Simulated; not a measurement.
# ZrCuGe2: a trial structure relaxed, part 4 of 4

Where does ZrCuGe2 go from the start given, MAX phase (211) type (P6_3/mmc, No. 194)?

DFT PBE, scalar-relativistic, plane waves, PAW. The steps go on from the part before.

### Step 7. Changing settings: xc pbesol

input.yaml reads:

```yaml
crystal:
  lattice:
    - [3.0559704683, 0.0, 0.0]
    - [-1.5279852342, 2.6465480588, 0.0]
    - [0.0, 0.0, 17.3464246089]
  atoms:
    - { symbol: Zr, position: [0.3333333333, 0.6666666667, 0.75] }
    - { symbol: Zr, position: [0.6666666667, 0.3333333333, 0.25] }
    - { symbol: Cu, position: [0.0, 0.0, 0.5] }
    - { symbol: Cu, position: [0.0, 0.0, 0.0] }
    - { symbol: Ge, position: [0.3333333333, 0.6666666667, 0.3871681522] }
    - { symbol: Ge, position: [0.6666666667, 0.3333333333, 0.8871681522] }
    - { symbol: Ge, position: [0.6666666667, 0.3333333333, 0.6128318478] }
    - { symbol: Ge, position: [0.3333333333, 0.6666666667, 0.1128318478] }
basis:
  ecutwfc: 420
kpoints:
  mp_grid: { grid: [12, 12, 4] }
hamiltonian:
  xc: pbesol
scf:
  occupations: { method: gaussian, width: 0.1 }
output:
  forces: true
  eigenvalues: true
  stress: true
```

Run with:

```
dft run input.yaml --threads 1 --pin off --max-ram 2560MiB --backend cpu --events-out ev --progress --plain --runs-dir out
```

What it wrote, shortened:

```text
Warning: RAYON_NUM_THREADS=1 ignored (pool sized by the plan → 1); use --threads N
[...]
Pseudopotentials: kind: paw
Pseudopotential: Zr, paw, valence charge 12, recommended cutoff 420 eV (normal), Zr.paw
Pseudopotential: Cu, paw, valence charge 19, recommended cutoff 420 eV (normal), Cu.paw
Pseudopotential: Ge, paw, valence charge 14, recommended cutoff 420 eV (normal), Ge.paw
Functional definition: PBEsol
[...]
Crystal: 8 atoms, lattice volume = 140.294 Å³
[...]
  atom   5  Ge     0.00000000    -0.00000000     0.06225956
  atom   6  Ge    -0.00000000     0.00000000     0.06225956
  atom   7  Ge    -0.00000000     0.00000000    -0.06225956
  atom   8  Ge     0.00000000    -0.00000000    -0.06225956
[...]
--- Stress (GPa, compression-positive) ---
       -4.467550      -0.000000       0.000000
       -0.000000      -4.467550       0.000000
        0.000000       0.000000      -4.926646
  P = ⅓ Tr σ = -4.6206 GPa (-46.206 kbar)
--- Band table (eV; the first three rows and the last of 57) ---
[...]
```

Run time: 26 s. Hardware: 1 thread of Arm Neoverse V2, shared host; peak memory 0.69 GiB.

| run | ending | energy change | pressure (GPa) | gap (eV) | force (eV/Å) | cycles | time |
| --- | --- | --- | --- | --- | --- | --- | --- |
| step 6 | converged | - | 0.0 | 0.00 | 0.00 | - | 2 min |
| variant | converged | not comparable | -4.6 | 0.00 | 0.06 | 9 | 26 s |

A change of functional puts the total energy on another scale; the pressure goes from 0.0 to -4.6 GPa and the largest force goes from 0.00 to 0.06 eV/Å. At this fixed cell a lower pressure means that this functional prefers a smaller volume than the reference.

### Step 8. Results

This closing draws on all 4 parts. Changes of volume or cell count from the first structure of part 1.

Formation energies count from the elements, computed with the same settings in runs not shown here.

```
                          quantity                                                                        value
                              cell  a = 3.056 Å, b = 3.056 Å, c = 17.346 Å, α = 90.00°, β = 90.00°, γ = 120.00°
                       space group                                                           P6_3/mmc (No. 194)
                            volume                                                                17.54 Å³/atom
                   gap on the mesh                                                                 none (metal)
formation energy from the elements                                                               -0.048 eV/atom
```

**Reading.** The space group stayed P6_3/mmc, and from the first guess the volume went from 15.96 to 17.54 Å³/atom. With -0.05 eV/atom it lies under the elements, which doesn't yet make it stable against other compounds of them.
